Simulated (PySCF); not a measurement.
# C4H5N3Si: runs on many settings

Which settings matter for C4H5N3Si (`C#Cc1n[nH]nc1[SiH3]`), and how do bad ones show?

Programs: PySCF 2.14.0, with density-fitted response routines of our own. Each step states its level of theory. These are calculated values for one molecule in the gas phase, unless marked as measured. Atoms are numbered from 0 throughout.

### 1 The molecule as given

13 atoms, charge 0, multiplicity 1; geometry from: GFN2-xTB.

Bonds of the start (Å): C0–C1 1.20, C1–C2 1.40, C2–N3 1.33, N3–N4 1.31, N4–N5 1.31, N5–C6 1.32, C6–Si7 1.87, C6–C2 1.42, C0–H8 1.05, N4–H9 1.01, Si7–H10 1.47, Si7–H11 1.47, Si7–H12 1.46.

### 2 Nuclear shieldings: PBE0/pcSseg-1

Job settings and geometry (Å):

```
{"job": {"kind": "nmr", "xc": "PBE0", "basis": "pcSseg-1"}, "charge": 0, "multiplicity": 1}
C     -1.659189    -2.382957     0.335294
C     -0.693739    -1.684471     0.190751
C      0.415359    -0.841163     0.020966
N      1.670823    -1.267881    -0.066036
N      2.373759    -0.169097    -0.215074
N      1.679985     0.947580    -0.232004
C      0.416087     0.578377    -0.084694
Si    -1.009827     1.790341    -0.039025
H     -2.495714    -3.002487     0.461754
H      3.378053    -0.185725    -0.309772
H     -1.694768     1.628909     1.246331
H     -1.920462     1.453498    -1.136451
H     -0.464755     3.135562    -0.189767
```

Level: GIAO PBE0/pcSseg-1 NMR shielding, non-relativistic, gas phase.

Started as:

```
> OMP_NUM_THREADS=1 python probes_run.py task.json out
```

This one command runs all jobs of the session in turn.

What it wrote:

```text
coarse grid: 12256 points
cycle   1  E = -608.4301590816  dE =  1.538e+00  |g| = 5.014e-01  |ddm| = 3.764e+00
cycle   2  E = -608.3655636595  dE =  6.460e-02  |g| = 7.523e-01  |ddm| = 1.153e+00
cycle   3  E = -608.4867627105  dE = -1.212e-01  |g| = 1.285e-01  |ddm| = 6.733e-01
cycle   4  E = -608.4897017813  dE = -2.939e-03  |g| = 5.763e-02  |ddm| = 1.545e-01
cycle   5  E = -608.4903862470  dE = -6.845e-04  |g| = 1.861e-02  |ddm| = 5.556e-02
cycle   6  E = -608.4904532494  dE = -6.700e-05  |g| = 6.424e-03  |ddm| = 1.791e-02
cycle   7  E = -608.4904612581  dE = -8.009e-06  |g| = 2.685e-03  |ddm| = 5.777e-03
final grid: 116600 points
cycle   8  E = -608.5332402914  dE = -1.954e-05  |g| = 7.693e-03  |ddm| = 7.094e-02
cycle   9  E = -608.5332047015  dE =  3.559e-05  |g| = 1.405e-02  |ddm| = 1.827e-02
cycle  10  E = -608.5332540917  dE = -4.939e-05  |g| = 2.237e-03  |ddm| = 1.143e-02
cycle  11  E = -608.5332551582  dE = -1.067e-06  |g| = 5.847e-04  |ddm| = 1.904e-03
cycle  12  E = -608.5332552320  dE = -7.372e-08  |g| = 2.015e-04  |ddm| = 6.762e-04
cycle  13  E = -608.5332552408  dE = -8.878e-09  |g| = 5.356e-05  |ddm| = 1.929e-04
cycle  14  E = -608.5332552414  dE = -5.217e-10  |g| = 1.868e-05  |ddm| = 4.805e-05
converged SCF energy = -608.5332552414

GIAO shielding tensors (ppm)
atom      isotropic    diamagn.    paramagn.     s11        s22        s33       span
  0 C       92.757     260.279    -167.522     24.928     46.207    207.135    182.207
  1 C      107.855     246.852    -138.996     12.619     13.117    297.831    285.212
  2 C       44.657     245.931    -201.274    -37.203     49.121    122.053    159.256
  3 N     -105.904     327.115    -433.019   -369.709   -133.442    185.440    555.149
  4 N       -0.638     327.353    -327.990   -123.294     42.139     79.242    202.536
  5 N     -110.640     325.846    -436.486   -362.426   -141.977    172.483    534.909
  6 C       39.069     252.256    -213.186    -33.509     12.860    137.858    171.367
  7 Si     433.318     879.634    -446.317    413.557    432.061    454.335     40.778
  8 H       28.621      34.055      -5.434     24.319     25.150     36.395     12.076
  9 H       20.614      31.862     -11.248     15.067     22.743     24.033      8.966
 10 H       27.080      28.243      -1.163     23.579     25.929     31.731      8.152
 11 H       27.082      28.242      -1.160     23.584     25.925     31.737      8.153
 12 H       27.152      28.045      -0.893     23.236     25.913     32.306      9.070
```

Run time: 21 s. Hardware: 1 thread of Intel Xeon Platinum 8559C, shared host; peak memory 0.74 GiB.

Shifts follow as δ = σ(reference) − σ, with reference shieldings (ppm) from runs at the same level and on the same kind of geometry: 1H TMS 31.72, 13C TMS 186.9, 29Si TMS 349.2, 15N NH3 267.7. The references are single molecules in the gas phase, so shifts against H2O, NH3, PH3, H3PO4 or CFCl3 are not on the usual liquid scales and can be off by tens of ppm. Atoms listed in one row are averaged.

| atoms | environment | σ (ppm) | δ (ppm) | δ scaled to CDCl3 |
| --- | --- | --- | --- | --- |
| C6 | substituted aromatic carbon next to a ring nitrogen | 39.1 | 147.9 | 142.4 |
| C2 | substituted aromatic carbon next to a ring nitrogen | 44.7 | 142.3 | 136.9 |
| C0 | terminal alkyne carbon | 92.8 | 94.2 | 90.0 |
| C1 | alkyne carbon | 107.9 | 79.1 | 75.3 |
| H9 | hydrogen on a pyrrole-type ring nitrogen | 20.61 | 11.10 | – |
| H10, H11, H12 | hydrogen on a silicon bonded to C | 27.10 | 4.61 | – |
| H8 | hydrogen on a terminal alkyne carbon | 28.62 | 3.10 | 3.02 |
| N5 | pyridine-type nitrogen of an azole | -110.6 | 378.4 | – |
| N3 | pyridine-type nitrogen of an azole | -105.9 | 373.6 | – |
| N4 | pyrrole-type ring nitrogen | -0.6 | 268.4 | – |
| Si7 | silicon bonded to C, 3 H | 433.3 | -84.2 | – |

The scaled column applies a straight-line fit of computed shieldings to shifts measured in CDCl3 (root-mean-square error 0.16 ppm for H, 1.9 ppm for C).

Charges from the same density, by scheme (e):

| atoms | Mulliken | IAO | Hirshfeld | ESP fit |
| --- | --- | --- | --- | --- |
| C0 | -0.37 | -0.21 | -0.09 | -0.25 |
| C1 | 0.44 | -0.03 | -0.04 | -0.27 |
| C2 | 0.07 | 0.05 | 0.02 | 0.58 |
| N3 | -0.25 | -0.21 | -0.12 | -0.53 |
| N4 | -0.02 | 0.00 | 0.05 | 0.31 |
| N5 | -0.22 | -0.21 | -0.13 | -0.50 |
| C6 | -0.23 | -0.22 | -0.07 | -0.01 |
| Si7 | 0.55 | 0.62 | 0.32 | 0.43 |

Mayer bond orders: C0–C1 2.32, C1–C2 0.93, C2–N3 1.46, N3–N4 1.27, N4–N5 1.24, N5–C6 1.51, C6–Si7 0.88, C6–C2 1.23.

Ring of atoms C2, N3, N4, N5, C6: NICS(0) -13.9, NICS(1) -13.4, NICS(1)zz -33.5 ppm (means of both faces).

### 3 Ultraviolet spectrum: PBE0/def2-SVPD

Same as in step 2 but for these lines:

```diff
@@ -1,2 +1,2 @@
-{"job": {"kind": "nmr", "xc": "PBE0", "basis": "pcSseg-1"}, "charge": 0, "multiplicity": 1}
+{"job": {"kind": "uv", "xc": "PBE0", "basis": "def2-SVPD", "nstates": 6, "ntriplets": 2}, "charge": 0, "multiplicity": 1}
 C     -1.659189    -2.382957     0.335294
```

Method: TDDFT PBE0/def2-SVPD, vertical, gas phase, core orbitals frozen in the response.

What it wrote:

```text
coarse grid: 12256 points
cycle   1  E = -608.1415301398  dE =  1.474e+00  |g| = 4.886e-01  |ddm| = 1.288e+01
cycle   2  E = -608.0702218431  dE =  7.131e-02  |g| = 7.545e-01  |ddm| = 2.701e+00
cycle   3  E = -608.1980334085  dE = -1.278e-01  |g| = 1.232e-01  |ddm| = 1.334e+00
cycle   4  E = -608.2008090190  dE = -2.776e-03  |g| = 5.930e-02  |ddm| = 3.992e-01
cycle   5  E = -608.2015548306  dE = -7.458e-04  |g| = 1.878e-02  |ddm| = 1.463e-01
cycle   6  E = -608.2016264466  dE = -7.162e-05  |g| = 6.701e-03  |ddm| = 4.659e-02
cycle   7  E = -608.2016355118  dE = -9.065e-06  |g| = 2.689e-03  |ddm| = 1.137e-02
final grid: 116600 points
cycle   8  E = -608.2738569697  dE = -1.564e-05  |g| = 7.589e-03  |ddm| = 1.508e-01
cycle   9  E = -608.2738176580  dE =  3.931e-05  |g| = 1.438e-02  |ddm| = 4.541e-02
cycle  10  E = -608.2738712853  dE = -5.363e-05  |g| = 2.116e-03  |ddm| = 2.423e-02
cycle  11  E = -608.2738722797  dE = -9.944e-07  |g| = 5.093e-04  |ddm| = 5.022e-03
cycle  12  E = -608.2738723389  dE = -5.916e-08  |g| = 1.798e-04  |ddm| = 1.221e-03
cycle  13  E = -608.2738723461  dE = -7.235e-09  |g| = 4.971e-05  |ddm| = 4.701e-04
cycle  14  E = -608.2738723466  dE = -4.766e-10  |g| = 1.849e-05  |ddm| = 1.299e-04
converged SCF energy = -608.2738723466

Static polarisability (au): isotropic 91.700, principal 59.847 96.105 119.148

Singlet excitations
state   eV       nm        f      main configurations
  1   5.7020    217.4   0.18715   H->L 0.86
  2   5.7174    216.9   0.00032   H-1->L 0.89
  3   6.0615    204.5   0.05487   H->L+1 0.84, H-2->L 0.10
  4   6.1506    201.6   0.00014   H-3->L 0.79, H-1->L+1 0.09, H-3->L+1 0.08
  5   6.2291    199.0   0.00016   H->L+2 0.74, H->L+4 0.10
  6   6.5540    189.2   0.00789   H-1->L+1 0.66, H-3->L 0.13, H-4->L 0.09

Triplet excitations (Tamm-Dancoff, eV): 4.0592 4.9437
```

It took 31 s on 1 thread of Intel Xeon Platinum 8559C, shared host; peak memory 0.84 GiB.

The orbitals next to the gap, with their largest atomic shares:

| orbital | eV | atoms |
| --- | --- | --- |
| HOMO−3 | -8.92 | N3 44 %, N5 29 %, C2 6 % |
| HOMO−2 | -8.63 | N5 26 %, N3 21 %, C6 18 % |
| HOMO−1 | -8.34 | C0 34 %, C1 32 %, N5 14 % |
| HOMO | -7.44 | C0 25 %, C1 20 %, N4 14 % |
| LUMO | -0.93 | N3 28 %, C0 15 %, N4 15 % |
| LUMO+1 | -0.35 | N5 29 %, C6 24 %, Si7 11 % |
| LUMO+2 | 0.56 | C0 27 %, C1 22 %, Si7 13 % |

With each of the 6 states as a Gaussian band of 0.4 eV half-width at 1/e, the curve within the window shown has maxima at 216 nm (ε 8,700) L/(mol cm). Beyond the last state computed it falls off for lack of states. The curve at chosen wavelengths:

nm, ε (L/mol/cm) and a bar:
```
      181        229 
      183        329 
      186        539 #
      188        736 ##
      191       1155 ###
      193       1542 #####
      196       2313 #######
      198       2961 ##########
      201       4112 ##############
      203       4964 #################
      206       6271 #####################
      208       7084 ########################
      211       8070 ############################
      213       8496 #############################
      216       8699 ##############################
      218       8528 #############################
      221       7857 ###########################
      223       7191 #########################
      226       5997 ####################
      228       5149 #################
      231       3919 #############
      233       3176 ##########
      236       2227 #######
      238       1714 #####
      241       1118 ###
      243        822 ##
```

Ground-state properties from the same run:

| property | computed |
| --- | --- |
| dipole moment (D) | 0.32 |
| polarisability (Å³) | 13.59 |
| HOMO–LUMO gap (eV) | 6.51 |
| −ε(HOMO) (eV) | 7.44 |

### 4 NMR shieldings: KT2/pcSseg-0

Same as in step 3 but for these lines:

```diff
@@ -1,2 +1,2 @@
-{"job": {"kind": "uv", "xc": "PBE0", "basis": "def2-SVPD", "nstates": 6, "ntriplets": 2}, "charge": 0, "multiplicity": 1}
+{"job": {"kind": "nmr", "xc": "KT2", "basis": "pcSseg-0", "pop": false, "scf": {"conv": 1e-11}}, "charge": 0, "multiplicity": 1}
 C     -1.659189    -2.382957     0.335294
```

Method: GIAO KT2/pcSseg-0 NMR shielding, non-relativistic, gas phase.

What it wrote:

```text
final grid: 116600 points
cycle   1  E = -615.8887740155  dE =  1.367e+00  |g| = 4.473e-01  |ddm| = 4.510e+00
cycle   2  E = -615.7390433295  dE =  1.497e-01  |g| = 9.107e-01  |ddm| = 2.047e+00
cycle   3  E = -615.9383817225  dE = -1.993e-01  |g| = 1.705e-01  |ddm| = 1.171e+00
cycle   4  E = -615.9443198852  dE = -5.938e-03  |g| = 8.126e-02  |ddm| = 3.643e-01
cycle   5  E = -615.9456286918  dE = -1.309e-03  |g| = 3.344e-02  |ddm| = 1.194e-01
cycle   6  E = -615.9458433982  dE = -2.147e-04  |g| = 1.534e-02  |ddm| = 5.154e-02
cycle   7  E = -615.9458999146  dE = -5.652e-05  |g| = 3.015e-03  |ddm| = 1.944e-02
cycle   8  E = -615.9459012066  dE = -1.292e-06  |g| = 1.965e-03  |ddm| = 4.688e-03
cycle   9  E = -615.9459021890  dE = -9.824e-07  |g| = 4.623e-04  |ddm| = 2.382e-03
cycle  10  E = -615.9459022430  dE = -5.394e-08  |g| = 7.262e-05  |ddm| = 6.145e-04
cycle  11  E = -615.9459022434  dE = -4.430e-10  |g| = 6.618e-05  |ddm| = 2.216e-04
cycle  12  E = -615.9459022446  dE = -1.170e-09  |g| = 9.234e-06  |ddm| = 9.595e-05
cycle  13  E = -615.9459022446  dE = -2.467e-11  |g| = 1.813e-06  |ddm| = 1.937e-05
cycle  14  E = -615.9459022446  dE = -2.046e-12  |g| = 5.471e-07  |ddm| = 3.046e-06
converged SCF energy = -615.9459022446

GIAO shielding tensors (ppm)
atom      isotropic    diamagn.    paramagn.     s11        s22        s33       span
  0 C      103.634     268.779    -165.145     40.887     61.907    208.107    167.220
  1 C      116.675     270.227    -153.552     28.318     32.878    288.829    260.510
  2 C       57.389     258.729    -201.339    -14.413     61.193    125.388    139.801
  3 N      -95.515     315.882    -411.397   -367.924   -109.238    190.617    558.541
  4 N       13.163     338.269    -325.106   -100.492     54.906     85.076    185.568
  5 N     -101.804     325.756    -427.560   -363.182   -112.877    170.648    533.830
  6 C       53.339     256.202    -202.864    -14.227     35.516    138.727    152.953
  7 Si     469.755     880.418    -410.663    434.708    456.888    517.668     82.961
  8 H       29.748      29.952      -0.204     25.752     26.660     36.832     11.080
  9 H       23.100      31.997      -8.897     18.568     23.930     26.803      8.235
 10 H       28.284      28.235       0.049     24.369     27.058     33.426      9.057
 11 H       28.286      28.234       0.052     24.373     27.054     33.432      9.058
 12 H       28.423      28.037       0.387     24.107     27.533     33.631      9.524
```

Wall time 11 s (1 thread of Intel Xeon Platinum 8559C, shared host).

In short: δ C6 140.6, C2 136.5, C0 90.3, C1 77.3, H9 10.05, H10 4.82 ppm (means over like atoms).

[end of part 1 of 2]
